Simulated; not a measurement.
# Ge2N: a trial structure relaxed, part 2 of 2

Where does this trial cell of Ge2N go when cell and atoms are let free?

DFT PBE, scalar-relativistic, plane waves, PAW. The steps go on from the part before.

**4. Relaxation on the finer mesh**

The end of the coarse run is made exact in the group found at a tolerance of 0.06 Å and reduced to its primitive cell.

File input.yaml:

```yaml
crystal:
  lattice:
    - [0.0, 2.9274834762, 2.9274834762]
    - [2.9274834762, 0.0, 2.9274834762]
    - [2.9274834762, 2.9274834762, 0.0]
  atoms:
    - { symbol: Ge, position: [0.25, 0.25, 0.25] }
    - { symbol: Ge, position: [0.75, 0.75, 0.75] }
    - { symbol: "N", position: [0.0, 0.0, 0.0] }
basis:
  ecutwfc: 420
kpoints:
  mp_grid: { grid: [14, 14, 14] }
hamiltonian:
  xc: pbe
scf:
  occupations: { method: gaussian, width: 0.1 }
output:
  forces: true
  stress: true
  eigenvalues: true
relax:
  adjacent_minimum: "off"
  f_tol: 0.01
  max_steps: 80
  cell: { stress_tol: 0.05 }
```

Command:

```console
$ dft run input.yaml --threads 1 --pin off --max-ram 2560MiB --backend cpu --events-out ev --progress --plain --runs-dir out
```

Standard output:

```text
Warning: RAYON_NUM_THREADS=1 ignored (pool sized by the plan → 1); use --threads N
Engine: dft, x86_64-unknown-linux-gnu
Pseudopotentials: kind: paw
Pseudopotential: Ge, paw, valence charge 14, recommended cutoff 420 eV (normal), Ge.paw
Pseudopotential: N, paw, valence charge 5, recommended cutoff 420 eV (normal), N.paw
Functional definition: PBE
  parameter kappa = 0.804
  parameter beta = 0.06672455060314922
  exchange = pbe_x(kappa = kappa, mu = beta*pi^2/3)
  correlation = pbe_c(beta = beta)
Crystal: 3 atoms, lattice volume = 50.178 Å³
Basis set: ecut = 420 eV, 941 PW (Γ), exchange–correlation on 60×60×60 points (8 copies of the dense FFT grid, shifted against one another)
Bands: 21, of which v1, the nominal top of the filled ones, is band 17 counted from 1 (16 counted from 0)
Symmetry: 48 space group operations
Space group: Fm-3m (ITA 225), of the structure as read, at distance tolerance 3.7e-5 Å
k-points: 104 of 2744
Non-local potential: Ge, projectors of the file, l = 0: 2, l = 1: 2, l = 2: 3, l = 3: 1
Non-local potential: N, projectors of the file, l = 0: 2, l = 1: 2, l = 2: 1
PAW form: soft (Blöchl's): semilocal exchange-correlation on the pseudo side does not see the compensation charge
PAW one-centre angular grid: Ge, 590 points (default); XC on 64 Gauss nodes
PAW one-centre angular grid: N, 110 points (default); XC on 64 Gauss nodes
Initial density: superposition of atomic densities (neutral atoms: chi_scale 0, normalization atom), corrected by the library's trained network
Initial wavefunctions: pseudopotential atomic-orbital guess
Functional: x = pbe(κ = 0.804, μ = 0.2195149727645171), c = pbe(β = 0.06672455060314922)
SCF iter   1: F=—  HF=-8970.305814 eV  |F-HF|=—  |Δ(HF+E_count)|=         —  Δρ=2.90e-3  dr2=4.97e-3  ethr=1.77e-3  ⟨swp⟩=5.2  Hψ=8498  notcnv=0
preconditioner: auto → Kerker (q_TF=auto, 2.544 Å⁻¹)  [metal: Δε(μ)=0.029 eV  Ē_g=20.342 eV  σ=0.100 eV  W_gap=0.16  n_scr=14 (ndim 8)  ℏωp=30.1 eV  f_vac=0.000  D(μ)=2.13/eV (n_scr^D=14)]
SCF iter   2: F=—  HF=-8970.304821 eV  |F-HF|=—  |Δ(HF+E_count)|=   9.93e-4  Δρ=1.94e-3  dr2=2.11e-3  ethr=1.51e-5  ⟨swp⟩=2.3  Hψ=3447  notcnv=0
SCF iter   3: F=—  HF=-8970.304812 eV  |F-HF|=—  |Δ(HF+E_count)|=   8.57e-6  Δρ=5.78e-4  dr2=2.02e-4  ethr=6.40e-6  ⟨swp⟩=2.1  Hψ=3900  notcnv=0
SCF iter   4: F=—  HF=-8970.304705 eV  |F-HF|=—  |Δ(HF+E_count)|=   1.07e-4  Δρ=2.81e-4  dr2=5.97e-5  ethr=6.13e-7  ⟨swp⟩=2.0  Hψ=3630  notcnv=0
SCF iter   5: F=—  HF=-8970.304720 eV  |F-HF|=—  |Δ(HF+E_count)|=   1.51e-5  Δρ=1.20e-4  dr2=6.07e-6  ethr=1.81e-7  ⟨swp⟩=2.0  Hψ=3891  notcnv=0
SCF iter   6: F=—  HF=-8970.304719 eV  |F-HF|=—  |Δ(HF+E_count)|=   1.31e-6  Δρ=2.55e-5  dr2=4.52e-7  ethr=1.84e-8  ⟨swp⟩=2.0  Hψ=3817  notcnv=0
SCF iter   7: F=-8970.304718 eV  HF=-8970.304719 eV  |F-HF|=4.68e-9  |Δ(HF+E_count)|=   9.20e-8  Δρ=4.53e-6  dr2=9.87e-9  ethr=3.03e-10  ⟨swp⟩=4.1  Hψ=6924  notcnv=0
SCF 1 converged in 7 iterations: F = -8970.304718 eV  dr2 = 9.87e-9
relax step   1: F+E_penalty+E_count = -8970.30471850 eV  Δ(F+E_penalty+E_count) = +0.000e0 eV  max|allowed force component| = 4.009e-17 eV/Å  Δτ_max = 0.0000 Å  P = -1.080 GPa  Ω = 50.178 Å³  (7 SCF iters, dr2 threshold 1.00e-7 eV, accepted)
Crystal: 3 atoms, lattice volume = 49.252 Å³
Initial density: handed on by an earlier stage of this run
Initial wavefunctions: those handed on with the density
iter 1 solved again at ethr=1.44e-7 eV; its pass at ethr=3.10e-3 eV (dr2=4.74e-5 eV) is discarded
SCF iter   1: F=—  HF=-8970.308290 eV  |F-HF|=—  |Δ(HF+E_count)|=         —  Δρ=4.20e-4  dr2=5.82e-5  ethr=1.44e-7  ⟨swp⟩=1.9  Hψ=11484  notcnv=0
preconditioner: auto → Kerker (q_TF=auto, 2.552 Å⁻¹)  [metal: Δε(μ)=0.014 eV  Ē_g=20.403 eV  σ=0.100 eV  W_gap=0.08  n_scr=14 (ndim 8)  ℏωp=30.4 eV  f_vac=0.002  D(μ)=2.16/eV (n_scr^D=14)]
SCF iter   2: F=—  HF=-8970.308302 eV  |F-HF|=—  |Δ(HF+E_count)|=   1.21e-5  Δρ=2.21e-4  dr2=1.64e-5  ethr=1.44e-7  ⟨swp⟩=1.0  Hψ=2191  notcnv=0
SCF iter   3: F=—  HF=-8970.308305 eV  |F-HF|=—  |Δ(HF+E_count)|=   3.83e-6  Δρ=5.10e-5  dr2=1.57e-6  ethr=4.96e-8  ⟨swp⟩=2.0  Hψ=2847  notcnv=0
iter 4 did not close the SCF: its close was put off for the readings that it lacked (scf_convergence_deferred on its scf_iter line)
SCF iter   4: F=-8970.308305 eV  HF=-8970.308306 eV  |F-HF|=2.29e-7  |Δ(HF+E_count)|=   1.24e-7  Δρ=2.22e-5  dr2=2.42e-7  ethr=4.77e-9  ⟨swp⟩=2.0  Hψ=3824  notcnv=0
iter 5 did not close the SCF: its close was put off for the readings that it lacked (scf_convergence_deferred on its scf_iter line)
SCF iter   5: F=-8970.308306 eV  HF=-8970.308306 eV  |F-HF|=1.14e-9  |Δ(HF+E_count)|=   8.72e-8  Δρ=5.08e-6  dr2=1.96e-8  ethr=7.33e-10  ⟨swp⟩=2.0  Hψ=3793  notcnv=0
SCF iter   6: F=-8970.308306 eV  HF=-8970.308306 eV  |F-HF|=6.42e-10  |Δ(HF+E_count)|=   3.44e-9  Δρ=1.92e-6  dr2=3.21e-9  ethr=5.94e-11  ⟨swp⟩=1.0  Hψ=6548  notcnv=0
SCF 2 converged in 6 iterations: F = -8970.308306 eV  dr2 = 3.21e-9
relax step   2: F+E_penalty+E_count = -8970.30830553 eV  Δ(F+E_penalty+E_count) = -3.587e-3 eV  max|allowed force component| = 2.436e-16 eV/Å  Δτ_max = 0.0000 Å  P = +0.260 GPa  Ω = 49.252 Å³  energy of the carried Pulay correction = +1.160e-3 eV  (6 SCF iters, dr2 threshold 3.00e-7 eV, accepted)
Crystal: 3 atoms, lattice volume = 49.429 Å³
iter 1 solved again at ethr=1.12e-8 eV; its pass at ethr=3.10e-3 eV (dr2=3.71e-6 eV) is discarded
SCF iter   1: F=—  HF=-8970.308216 eV  |F-HF|=—  |Δ(HF+E_count)|=         —  Δρ=8.51e-5  dr2=2.42e-6  ethr=1.12e-8  ⟨swp⟩=2.0  Hψ=11087  notcnv=0
preconditioner: auto → Kerker (q_TF=auto, 2.551 Å⁻¹)  [metal: Δε(μ)=0.011 eV  Ē_g=20.390 eV  σ=0.100 eV  W_gap=0.06  n_scr=14 (ndim 8)  ℏωp=30.3 eV  f_vac=0.002  D(μ)=2.16/eV (n_scr^D=14)]
SCF iter   2: F=—  HF=-8970.308222 eV  |F-HF|=—  |Δ(HF+E_count)|=   6.87e-6  Δρ=4.42e-5  dr2=6.46e-7  ethr=7.33e-9  ⟨swp⟩=1.0  Hψ=2184  notcnv=0
iter 3 did not close the SCF: its close was put off for the readings that it lacked (scf_convergence_deferred on its scf_iter line)
SCF iter   3: F=-8970.308223 eV  HF=-8970.308223 eV  |F-HF|=1.95e-8  |Δ(HF+E_count)|=   1.55e-7  Δρ=9.76e-6  dr2=5.25e-8  ethr=1.96e-9  ⟨swp⟩=2.0  Hψ=2851  notcnv=0
iter 4 did not close the SCF: its close was put off for the readings that it lacked (scf_convergence_deferred on its scf_iter line)
SCF iter   4: F=-8970.308223 eV  HF=-8970.308223 eV  |F-HF|=6.51e-9  |Δ(HF+E_count)|=   5.49e-9  Δρ=4.34e-6  dr2=9.07e-9  ethr=1.59e-10  ⟨swp⟩=2.0  Hψ=3851  notcnv=0
iter 5 did not close the SCF: its close was put off for the readings that it lacked (scf_convergence_deferred on its scf_iter line)
SCF iter   5: F=-8970.308223 eV  HF=-8970.308223 eV  |F-HF|=0.00e0  |Δ(HF+E_count)|=   1.53e-9  Δρ=8.25e-7  dr2=4.22e-10  ethr=2.75e-11  ⟨swp⟩=2.0  Hψ=3871  notcnv=0
SCF iter   6: F=-8970.308223 eV  HF=-8970.308223 eV  |F-HF|=9.09e-12  |Δ(HF+E_count)|=  7.46e-11  Δρ=2.60e-7  dr2=6.54e-11  ethr=1.28e-12  ⟨swp⟩=1.0  Hψ=6569  notcnv=0
SCF 3 converged in 6 iterations: F = -8970.308223 eV  dr2 = 6.54e-11
relax step   3: F+E_penalty+E_count = -8970.30822264 eV  Δ(F+E_penalty+E_count) = +8.289e-5 eV  max|allowed force component| = 1.264e-16 eV/Å  Δτ_max = 0.0000 Å  P = -0.005 GPa  Ω = 49.429 Å³  energy of the carried Pulay correction = +9.364e-4 eV  (6 SCF iters, dr2 threshold 1.69e-7 eV, accepted)
Initial wavefunctions: pseudopotential atomic-orbital guess (no wavefunctions were taken with the density)
iter 1 solved again at ethr=1.61e-8 eV; its pass at ethr=3.10e-3 eV (dr2=5.33e-6 eV) is discarded
SCF iter   1: F=—  HF=-8970.307326 eV  |F-HF|=—  |Δ(HF+E_count)|=         —  Δρ=5.01e-5  dr2=3.06e-7  ethr=1.61e-8  ⟨swp⟩=3.0  Hψ=14294  notcnv=0
preconditioner: auto → Kerker (q_TF=auto, 2.551 Å⁻¹)  [metal: Δε(μ)=0.011 eV  Ē_g=20.390 eV  σ=0.100 eV  W_gap=0.06  n_scr=14 (ndim 8)  ℏωp=30.3 eV  f_vac=0.003  D(μ)=2.16/eV (n_scr^D=14)]
SCF iter   2: F=—  HF=-8970.307332 eV  |F-HF|=—  |Δ(HF+E_count)|=   6.30e-6  Δρ=2.60e-5  dr2=6.64e-8  ethr=9.26e-10  ⟨swp⟩=3.0  Hψ=4095  notcnv=0
SCF iter   3: F=—  HF=-8970.307332 eV  |F-HF|=—  |Δ(HF+E_count)|=   1.49e-7  Δρ=4.59e-6  dr2=1.49e-9  ethr=2.01e-10  ⟨swp⟩=2.0  Hψ=2867  notcnv=0
SCF iter   4: F=—  HF=-8970.307332 eV  |F-HF|=—  |Δ(HF+E_count)|=   4.64e-9  Δρ=1.52e-6  dr2=4.68e-10  ethr=4.51e-12  ⟨swp⟩=2.0  Hψ=3915  notcnv=0
iter 5 did not close the SCF: its close was put off for the readings that it lacked (scf_convergence_deferred on its scf_iter line)
SCF iter   5: F=-8970.307332 eV  HF=-8970.307332 eV  |F-HF|=0.00e0  |Δ(HF+E_count)|=  1.95e-10  Δρ=1.85e-7  dr2=1.05e-11  ethr=1.42e-12  ⟨swp⟩=2.5  Hψ=3922  notcnv=0
SCF iter   6: F=-8970.307332 eV  HF=-8970.307332 eV  |F-HF|=1.82e-12  |Δ(HF+E_count)|=  3.64e-12  Δρ=4.44e-8  dr2=8.11e-13  ethr=1.00e-12  ⟨swp⟩=3.9  Hψ=8407  notcnv=0
SCF 4 converged in 6 iterations: F = -8970.307332 eV  dr2 = 8.11e-13
relax step   4: F+E_penalty+E_count = -8970.30733234 eV  Δ(F+E_penalty+E_count) = +8.903e-4 eV  max|allowed force component| = 1.542e-16 eV/Å  Δτ_max = 0.0000 Å  P = -0.031 GPa  Ω = 49.429 Å³  stress off target by 3.11e-2 GPa  SCF on the basis re-selected at this cell (its energy is not comparable with the rows above)  (6 SCF iters)
basis re-selected at this cell: Δ(F+E_penalty+E_count) = +8.903e-4 eV, ΔP = -0.026 GPa vs the last step (what re-selecting the basis moved, of the pressure what is left beyond the Pulay correction that the steps carried, after the strain that the cell walked since its last selection, with what the two solves' SCF thresholds leave and, on support functions, any second-order correction that the steps lacked; it is no measure of the basis error at this ecutwfc). This SCF's stress stands 3.11e-2 GPa from its target on what of the cell is left free (relax.cell.stress_tol is 5.00e-2 GPa) and its largest allowed force component is 1.54e-16 eV/Å (relax.f_tol is 1.00e-2 eV/Å): within both
SCF converged after 6 iterations
Free energy (F): -8970.307332 eV
Harris-Foulkes:  -8970.307332 eV  (|F-HF|=1.82e-12)
Internal energy: -8970.296531 eV  (E = F + TS)
E sigma→0 (E₀):  -8970.301932 eV
Entropy (-TS):   -0.010801 eV (-3.600 meV/atom)
Fermi energy:    9.792281 eV
--- Per-component energies (eV) ---
  E_band       = -263.749989
  E_kinetic    = 341.527258
  E_local      = -4654.105320  (includes V_loc(G=0)·N_el)
  E_nonlocal   = 874.328103
  E_hartree    = 1999.993413
  E_xc         = -209.154972
  E_vxc        = -202.328809  (∫ρ·V_xc dr)
  E_paw        = -4154.582692  (= ΣΔE_a)
  E_vpaw       = -623.158718  (= ΣTr[D̂ρ^β])
  E_aug_tail   = 0.000650  (compensation charges beyond the density's cutoff)
  E_ewald      = -3168.302971
  E_smearing   = -0.010801  (= −TS)
  E_closure    = -0.000000  (closes the sum)
  Σ components = -8970.307332   (vs F -8970.307332, Δ=0.00e0)
--- Forces (eV/Å), atoms counted from 1 ---
  atom   1  Ge     0.00000000     0.00000000    -0.00000000
  atom   2  Ge     0.00000000    -0.00000000     0.00000000
  atom   3  N      0.00000000     0.00000000    -0.00000000
  max |Σ_I F_I| component: 6.48e-17 eV/Å
--- Stress (GPa, compression-positive) ---
       -0.031070      -0.000000      -0.000000
       -0.000000      -0.031070      -0.000000
       -0.000000      -0.000000      -0.031070
  P = ⅓ Tr σ = -0.0311 GPa (-0.311 kbar)
--- Band table (eV; the first three rows and the last of 104) ---
  k-point 0: bands = ["-15.4774", "-15.4774", "-15.4207", "-15.4207", "-15.4207", "-15.3443", "-15.3443", "-15.3443", "-15.3037", "-15.3037", "-5.9393", "1.5794", "6.5087", "6.6974", "6.6974", "6.6974", "8.9942", "8.9942", "8.9942", "14.6546", "14.6546"]
  k-point 1: bands = ["-15.4753", "-15.4753", "-15.4199", "-15.4196", "-15.4196", "-15.3452", "-15.3451", "-15.3451", "-15.3059", "-15.3059", "-5.8967", "1.5100", "6.0223", "6.6261", "6.6261", "6.7688", "9.1019", "9.1019", "9.5583", "14.3970", "14.3970"]
  k-point 2: bands = ["-15.4690", "-15.4690", "-15.4176", "-15.4164", "-15.4164", "-15.3479", "-15.3476", "-15.3476", "-15.3124", "-15.3124", "-5.7723", "1.3134", "5.0659", "6.4557", "6.4557", "7.1133", "9.3638", "9.3638", "10.5450", "13.9111", "13.9111"]
  k-point 103: bands = ["-15.4442", "-15.4330", "-15.4140", "-15.3990", "-15.3774", "-15.3762", "-15.3615", "-15.3542", "-15.3530", "-15.3381", "-4.3813", "0.4426", "1.0291", "3.8094", "7.6749", "8.3541", "8.7986", "10.1111", "12.7382", "13.3622", "16.8180"]
--- Relaxed structure (3 steps of the walk, 3 accepted, 1 SCFs on fresh bases) ---
  F+E_penalty+E_count = -8970.30733234 eV   max|allowed force component| = 1.542e-16 eV/Å   (the final SCF, on the basis selected at the relaxed cell)
  cell:  # Å, volume = 49.4286 Å³
    - [-1.655995910691066e-34, 2.91283703640598, 2.91283703640598]
    - [2.91283703640598, 4.267374077550056e-34, 2.91283703640598]
    - [2.91283703640598, 2.91283703640598, -6.305522890708291e-34]
  atoms:
    - { symbol: Ge, position: [0.25, 0.25, 0.25] }
    - { symbol: Ge, position: [0.7500000000000002, 0.7500000000000002, 0.7500000000000002] }
    - { symbol: N, position: [-2.133538192968137e-34, 1.2860621013287592e-34, 2.4236445639605924e-34] }
```

Wall time 39 s (1 thread of Intel Xeon at 2.50GHz (Skylake/Cascade Lake), shared host); peak memory 0.42 GiB.

The steps of the relaxation:

```
step  energy from step 1 (eV/cell)  largest force component (eV/Å)  pressure (GPa)  volume (Å³)
   1                        0.0000                          0.0000           -1.08        50.18
   2                       -0.0036                          0.0000            0.26        49.25
   3                       -0.0035                          0.0000           -0.01        49.43
   4                       -0.0026                          0.0000           -0.03        49.43
```

Step 1 is the start. Step 4 repeats the geometry before it on a plane-wave basis chosen anew for that cell, so its energy need not be comparable with the rows above.

Lengths and angles in the start's conventional setting:

|  | before | after | change |
| --- | --- | --- | --- |
| a (Å) | 5.855 | 5.826 | -0.5 % |
| b (Å) | 5.855 | 5.826 | -0.5 % |
| c (Å) | 5.855 | 5.826 | -0.5 % |
| volume (Å³/atom) | 16.73 | 16.48 | -1.5 % |
| shortest distance (Å) | 2.535 | 2.523 | -0.5 % |
| space group (0.01 Å) | Fm-3m | Fm-3m | same |

The run keeps the 48 symmetry operations of the start, so it could not have lowered the symmetry.

**5. Changed: mp_grid.grid [7, 7, 7], occupations.method cold, occupations.width 0.2**

File input.yaml:

```yaml
crystal:
  lattice:
    - [0.0, 2.9128370364, 2.9128370364]
    - [2.9128370364, 0.0, 2.9128370364]
    - [2.9128370364, 2.9128370364, 0.0]
  atoms:
    - { symbol: Ge, position: [0.25, 0.25, 0.25] }
    - { symbol: Ge, position: [0.75, 0.75, 0.75] }
    - { symbol: "N", position: [0.0, 0.0, 0.0] }
basis:
  ecutwfc: 420
kpoints:
  mp_grid: { grid: [7, 7, 7] }
hamiltonian:
  xc: pbe
scf:
  occupations: { method: cold, width: 0.2 }
output:
  forces: true
  eigenvalues: true
  stress: true
```

Command:

```console
$ dft run input.yaml --threads 1 --pin off --max-ram 2560MiB --backend cpu --events-out ev --progress --plain --runs-dir out
```

Standard output (excerpt; [...] marks lines left out):

```text
Warning: RAYON_NUM_THREADS=1 ignored (pool sized by the plan → 1); use --threads N
[...]
[... 4 set-up lines as earlier in the session ...]
[...]
Crystal: 3 atoms, lattice volume = 49.429 Å³
Basis set: ecut = 420 eV, 941 PW (Γ), exchange–correlation on 60×60×60 points (8 copies of the dense FFT grid, shifted against one another)
Bands: 21, of which v1, the nominal top of the filled ones, is band 17 counted from 1 (16 counted from 0)
[... 2 set-up lines as earlier in the session ...]
k-points: 20 of 343
[...]
SCF iter   1: F=—  HF=-8970.287090 eV  |F-HF|=—  |Δ(HF+E_count)|=         —  Δρ=2.50e-3  dr2=2.10e-3  ethr=1.77e-3  ⟨swp⟩=5.0  Hψ=1616  notcnv=0
[...]
SCF converged after 7 iterations
Stability not checked: this state was not tested for a lower state beside it, because cold or Methfessel-Paxton smearing, or corrected tetrahedra, fill the levels in a way that the test cannot read (fill_not_monotonic; see scf.lower_state_search)
Free energy (F): -8970.286342 eV
[...]
E sigma→0 (E₀):  -8970.282816 eV
Entropy (-TS):   -0.010579 eV (-3.526 meV/atom)
Fermi energy:    9.771122 eV
[...]
--- Forces (eV/Å), atoms counted from 1 ---
  atom   1  Ge     0.00000000     0.00000000    -0.00000000
  atom   2  Ge     0.00000000     0.00000000     0.00000000
  atom   3  N     -0.00000000    -0.00000000    -0.00000000
[...]
--- Stress (GPa, compression-positive) ---
        0.434246       0.000000      -0.000000
        0.000000       0.434246       0.000000
       -0.000000      -0.000000       0.434246
  P = ⅓ Tr σ = 0.4342 GPa (4.342 kbar)
--- Band table (eV; the first three rows and the last of 20) ---
[... band rows left out ...]
[...]
```

Run time: 3.1 s. Hardware: 1 thread of Intel Xeon at 2.50GHz (Skylake/Cascade Lake), shared host; peak memory 0.32 GiB.

| run | ending | energy change | pressure (GPa) | gap (eV) | force (eV/Å) | cycles | time |
| --- | --- | --- | --- | --- | --- | --- | --- |
| step 4 | converged | 0 | 0.0 | 0.00 | 0.00 | - | 39 s |
| variant | converged | +6.4 meV/atom (σ→0) | 0.4 | 0.00 | 0.00 | 7 | 3.1 s |

Changing the k-point mesh and smearing moves the energy by +6.4 meV/atom (σ→0 values), and the pressure goes from 0.0 to 0.4 GPa. More than one kind of setting changed, and this run alone doesn't tell their shares apart. The variant is not converged in its settings.

**6. What came out**

The summary covers parts 1 to 2. Changes of volume or cell count from the first structure of part 1.

| quantity | value |
| --- | --- |
| symmetry at the end (tolerance 0.05 Å) | space group Fm-3m (No. 225) |
| conventional cell | a = 5.826 Å, b = 5.826 Å, c = 5.826 Å, α = 90.00°, β = 90.00°, γ = 90.00° |
| volume | 16.48 Å³/atom |
| energy over the elements (uncorrected; H, N, O, F and Cl as molecules) | +1.22 eV/atom |
| gap on the mesh | none (metal) |

**Reading.** The space group Fm-3m (No. 225) is kept, and the volume per atom shrinks by 13.7 % from the first guess. The formation energy is positive, so the separate elements lie lower. No finished test with a distortion of lower symmetry is shown, so the end may be a saddle point. Spin polarisation is off in the runs that give these values; a magnetic solution could lie lower.
